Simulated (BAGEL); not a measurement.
# HF/6-31G(d) (density fitting with cc-pvqz-jkfit, spherical functions) run of Si4H10 (SMILES [SiH3][SiH]([SiH3])[SiH3])

Aim: the vertical singlet–triplet gap of Si4H10 at HF/6-31G* (density fitting with cc-pvqz-jkfit, spherical functions), from 2 runs. 

The results are computed with BAGEL 1.2.2.

2 further runs of the same task are left out: 2 set aside as unsound or not needed.

**1. The system as given**

Si4H10 has 14 atoms, charge 0, and is taken as a singlet. As SMILES, `[SiH3][SiH]([SiH3])[SiH3]`. The coordinates come from a PBE0-D4/def2-TZVP relaxation.

Bond lengths: Si1–Si2 2.337 Å, Si2–Si3 2.337 Å, Si2–Si4 2.337 Å, Si1–H5 1.488 Å, Si1–H6 1.488 Å, Si1–H7 1.488 Å, Si2–H8 1.492 Å, Si3–H9 1.488 Å, Si3–H10 1.488 Å, Si3–H11 1.488 Å, Si4–H12 1.488 Å, Si4–H13 1.488 Å, Si4–H14 1.488 Å. Some angles: Si1–Si2–Si3 109.6°, Si1–Si2–Si4 109.6°, Si3–Si2–Si4 109.6°, Si1–Si2–H8 109.3°, Si3–Si2–H8 109.3°, Si4–Si2–H8 109.3°, Si2–Si1–H5 110.8°, Si2–Si1–H6 110.8°, Si2–Si1–H7 109.2°, Si2–Si3–H9 109.2°.

**2. A single-point energy at HF/6-31G(d) (density fitting with cc-pvqz-jkfit, spherical functions)**

The input, calc.json:

```json
{ "bagel": [

{
  "title": "molecule",
  "basis": "6-31gs.json",
  "df_basis": "cc-pvqz-jkfit",
  "angstrom": true,
  "geometry": [
    { "atom": "Si", "xyz": [      -1.586600,       0.449770,      -1.468220 ] },
    { "atom": "Si", "xyz": [      -0.437700,      -0.033320,       0.509060 ] },
    { "atom": "Si", "xyz": [       1.124000,       1.651140,       0.941090 ] },
    { "atom": "Si", "xyz": [       0.660040,      -2.085920,       0.297480 ] },
    { "atom": "H", "xyz": [      -2.588800,      -0.607930,      -1.768740 ] },
    { "atom": "H", "xyz": [      -2.287510,       1.758070,      -1.365710 ] },
    { "atom": "H", "xyz": [      -0.615640,       0.517850,      -2.593590 ] },
    { "atom": "H", "xyz": [      -1.409520,      -0.107160,       1.639330 ] },
    { "atom": "H", "xyz": [       2.091010,       1.722300,      -0.187470 ] },
    { "atom": "H", "xyz": [       1.875310,       1.366450,       2.193260 ] },
    { "atom": "H", "xyz": [       0.452630,       2.971990,       1.075490 ] },
    { "atom": "H", "xyz": [       1.404530,      -2.417500,       1.542160 ] },
    { "atom": "H", "xyz": [       1.628750,      -2.008150,      -0.829180 ] },
    { "atom": "H", "xyz": [      -0.310500,      -3.177580,       0.015050 ] }
  ]
},

{ "title": "hf" },

{ "title": "print", "file": "orbitals.molden", "orbitals": true }

]}
```

The basis set 6-31G* is read from a file made from the Basis Set Exchange's data (not shown).

The run is started by

```sh
$ BAGEL_NUM_THREADS=1 BAGEL calc.json > calc.out
```

What it wrote:

```text
* using 1 threads per process

  ===============================================================
  ===============================================================

  *** Geometry ***

  { "atom" : "Si", "xyz" : [     -2.998239,      0.849942,     -2.774534 ] },
  { "atom" : "Si", "xyz" : [     -0.827133,     -0.062966,      0.961984 ] },
  { "atom" : "Si", "xyz" : [      2.124052,      3.120202,      1.778402 ] },
  { "atom" : "Si", "xyz" : [      1.247295,     -3.941818,      0.562156 ] },
  { "atom" : "H", "xyz" : [     -4.892123,     -1.148821,     -3.342434 ] },
  { "atom" : "H", "xyz" : [     -4.322767,      3.322271,     -2.580818 ] },
  { "atom" : "H", "xyz" : [     -1.163391,      0.978595,     -4.901175 ] },
  { "atom" : "H", "xyz" : [     -2.663607,     -0.202503,      3.097885 ] },
  { "atom" : "H", "xyz" : [      3.951436,      3.254675,     -0.354267 ] },
  { "atom" : "H", "xyz" : [      3.543822,      2.582216,      4.144661 ] },
  { "atom" : "H", "xyz" : [      0.855347,      5.616247,      2.032382 ] },
  { "atom" : "H", "xyz" : [      2.654177,     -4.568413,      2.914260 ] },
  { "atom" : "H", "xyz" : [      3.077891,     -3.794854,     -1.566923 ] },
  { "atom" : "H", "xyz" : [     -0.586760,     -6.004756,      0.028440 ] },

  Number of auxiliary basis functions:     1102

  Since a DF basis is specified, we compute 2- and 3-index integrals:
    o Being stored without compression. Storage requirement is 0.075 GB

  Number of basis functions:       92
  Number of electrons      :       66

    * METHOD: MOLECULE                             2.32

  *** RHF ***

  === Nuclear Repulsion ===
   328.8362976674

      * DIIS with orbital gradients will be used.

  === RHF iteration (6-31gs.json) ===
      0      -1161.38296360          0.00764504           0.48
      1      -1161.45617678          0.00239608           0.39
      2      -1161.46311771          0.00058593           0.38
      3      -1161.46354355          0.00009319           0.44
      4      -1161.46355900          0.00001592           0.34
      5      -1161.46355957          0.00000395           0.35
      6      -1161.46355961          0.00000103           0.35
      7      -1161.46355961          0.00000023           0.34
      8      -1161.46355961          0.00000005           0.32
      9      -1161.46355961          0.00000001           0.33
    * SCF iteration converged.

    * Permanent dipole moment:
           (    0.042913,     0.003298,    -0.049912) a.u.

    * METHOD: HF                                   4.48

    * METHOD: PRINT                                0.02

  ===============================================================
```

Wall time 9 s (1 thread of Intel Xeon 6975P-C (Granite Rapids), shared host); peak memory 0.3 GiB.

**3. The triplet at the same level**

The input, calc.json:

```json
{ "bagel": [

{
  "title": "molecule",
  "basis": "6-31gs.json",
  "df_basis": "cc-pvqz-jkfit",
  "angstrom": true,
  "geometry": [
    { "atom": "Si", "xyz": [   -1.586600,    0.449770,   -1.468220 ] },
    { "atom": "Si", "xyz": [   -0.437700,   -0.033320,    0.509060 ] },
    { "atom": "Si", "xyz": [    1.124000,    1.651140,    0.941090 ] },
    { "atom": "Si", "xyz": [    0.660040,   -2.085920,    0.297480 ] },
    { "atom": "H", "xyz": [   -2.588800,   -0.607930,   -1.768740 ] },
    { "atom": "H", "xyz": [   -2.287510,    1.758070,   -1.365710 ] },
    { "atom": "H", "xyz": [   -0.615640,    0.517850,   -2.593590 ] },
    { "atom": "H", "xyz": [   -1.409520,   -0.107160,    1.639330 ] },
    { "atom": "H", "xyz": [    2.091010,    1.722300,   -0.187470 ] },
    { "atom": "H", "xyz": [    1.875310,    1.366450,    2.193260 ] },
    { "atom": "H", "xyz": [    0.452630,    2.971990,    1.075490 ] },
    { "atom": "H", "xyz": [    1.404530,   -2.417500,    1.542160 ] },
    { "atom": "H", "xyz": [    1.628750,   -2.008150,   -0.829180 ] },
    { "atom": "H", "xyz": [   -0.310500,   -3.177580,    0.015050 ] }
  ]
},
{ "title": "uhf", "nopen": 2 },
{ "title": "print", "file": "orbitals.molden", "orbitals": true }

]}
```

The basis set 6-31G* is read from a file made from the Basis Set Exchange's data (not shown).

The run is started by

```sh
$ BAGEL_NUM_THREADS=1 BAGEL calc.json > calc.out
```

What it wrote:

```text
* using 1 threads per process

  ===============================================================
  ===============================================================

  *** Geometry ***

  { "atom" : "Si", "xyz" : [     -2.998239,      0.849942,     -2.774534 ] },
  { "atom" : "Si", "xyz" : [     -0.827133,     -0.062966,      0.961984 ] },
  { "atom" : "Si", "xyz" : [      2.124052,      3.120202,      1.778402 ] },
  { "atom" : "Si", "xyz" : [      1.247295,     -3.941818,      0.562156 ] },
  { "atom" : "H", "xyz" : [     -4.892123,     -1.148821,     -3.342434 ] },
  { "atom" : "H", "xyz" : [     -4.322767,      3.322271,     -2.580818 ] },
  { "atom" : "H", "xyz" : [     -1.163391,      0.978595,     -4.901175 ] },
  { "atom" : "H", "xyz" : [     -2.663607,     -0.202503,      3.097885 ] },
  { "atom" : "H", "xyz" : [      3.951436,      3.254675,     -0.354267 ] },
  { "atom" : "H", "xyz" : [      3.543822,      2.582216,      4.144661 ] },
  { "atom" : "H", "xyz" : [      0.855347,      5.616247,      2.032382 ] },
  { "atom" : "H", "xyz" : [      2.654177,     -4.568413,      2.914260 ] },
  { "atom" : "H", "xyz" : [      3.077891,     -3.794854,     -1.566923 ] },
  { "atom" : "H", "xyz" : [     -0.586760,     -6.004756,      0.028440 ] },

  Number of auxiliary basis functions:     1102

  Since a DF basis is specified, we compute 2- and 3-index integrals:
    o Being stored without compression. Storage requirement is 0.075 GB

  Number of basis functions:       92
  Number of electrons      :       66

    * METHOD: MOLECULE                             1.85

  *** Open-shell HF ***

  === Nuclear Repulsion ===
   328.8362976674

      * DIIS with orbital gradients will be used.

  === UHF iteration (6-31gs.json) ===
      0      -1161.09465396          0.01514005           0.87
      1      -1161.18414101          0.00591665           0.83
      2      -1161.19915024          0.00198960           0.81
      3      -1161.20472810          0.00130708           0.82
      4      -1161.20887590          0.00078592           0.75
      5      -1161.21382213          0.00049679           0.75
      6      -1161.21614075          0.00035188           0.74
      7      -1161.21716414          0.00025889           0.74
      8      -1161.21782409          0.00017280           0.78
      9      -1161.21808700          0.00010439           0.78
     10      -1161.21815893          0.00007964           0.84
     11      -1161.21819910          0.00005848           0.81
     12      -1161.21825268          0.00003294           0.86
     13      -1161.21826252          0.00002872           0.84
     14      -1161.21827025          0.00002774           0.85
     15      -1161.21827766          0.00002752           0.78
     16      -1161.21828022          0.00002735           0.77
     17      -1161.21829098          0.00002682           0.73
     18      -1161.21830192          0.00002632           0.60
     19      -1161.21832759          0.00002553           0.59
     20      -1161.21834879          0.00002518           0.74
     21      -1161.21836642          0.00002506           0.75
     22      -1161.21838262          0.00002473           0.64
     23      -1161.21840328          0.00002461           0.70
     24      -1161.21847184          0.00002778           0.59
     25      -1161.21846792          0.00002341           0.81
     26      -1161.21852366          0.00002565           0.82
     27      -1161.21851750          0.00002173           0.84
     28      -1161.21854388          0.00001664           0.76
     29      -1161.21854323          0.00001776           0.79
     30      -1161.21855067          0.00000752           0.60
     31      -1161.21855129          0.00000995           0.59
     32      -1161.21855322          0.00000470           0.77
     33      -1161.21855332          0.00000417           0.74
     34      -1161.21855408          0.00000320           0.71
     35      -1161.21855419          0.00000174           0.74
     36      -1161.21855424          0.00000139           0.93
     37      -1161.21855424          0.00000111           0.57
     38      -1161.21855425          0.00000088           0.57
     39      -1161.21855426          0.00000065           0.60
     40      -1161.21855426          0.00000048           0.57
     41      -1161.21855426          0.00000032           0.58
     42      -1161.21855426          0.00000027           0.63
     43      -1161.21855426          0.00000023           0.69
     44      -1161.21855427          0.00000018           0.59
     45      -1161.21855427          0.00000014           0.69
     46      -1161.21855427          0.00000011           0.75
     47      -1161.21855427          0.00000010           0.74
     48      -1161.21855427          0.00000009           0.75
     49      -1161.21855427          0.00000008           0.84
     50      -1161.21855427          0.00000006           0.58
     51      -1161.21855427          0.00000005           0.67
     52      -1161.21855427          0.00000004           0.96
     53      -1161.21855427          0.00000004           0.79
     54      -1161.21855427          0.00000003           0.68
     55      -1161.21855427          0.00000003           0.91
     56      -1161.21855427          0.00000003           0.83
     57      -1161.21855427          0.00000002           0.72
     58      -1161.21855427          0.00000001           0.73
     59      -1161.21855427          0.00000001           0.74
    * SCF iteration converged.

    * S^2 (UHF) is 2.0150

    * Permanent dipole moment:
           (    0.149222,    -0.310269,     0.133723) a.u.

    * METHOD: UHF                                 45.00

    * METHOD: PRINT                                0.01

  ===============================================================
```

Wall time 49 s (1 thread of Intel Xeon 6975P-C (Granite Rapids), shared host); peak memory 0.3 GiB.

**4. What came out**

Level: HF/6-31G* (density fitting with cc-pvqz-jkfit, spherical functions).

```
                                        quantity           value
                           singlet: total energy  -1161.46356 Eh
                          singlet: dipole moment          0.17 D
                            singlet: HOMO energy       -10.46 eV
                            singlet: LUMO energy         3.17 eV
                          singlet: HOMO–LUMO gap        13.63 eV
                           triplet: total energy  -1161.21855 Eh
                          triplet: dipole moment          0.94 D
                                   triplet: ⟨S²⟩           2.015
vertical energy of the triplet above the singlet        6.667 eV
```

At this shape the triplet lies 6.67 eV (154 kcal/mol) above the singlet.
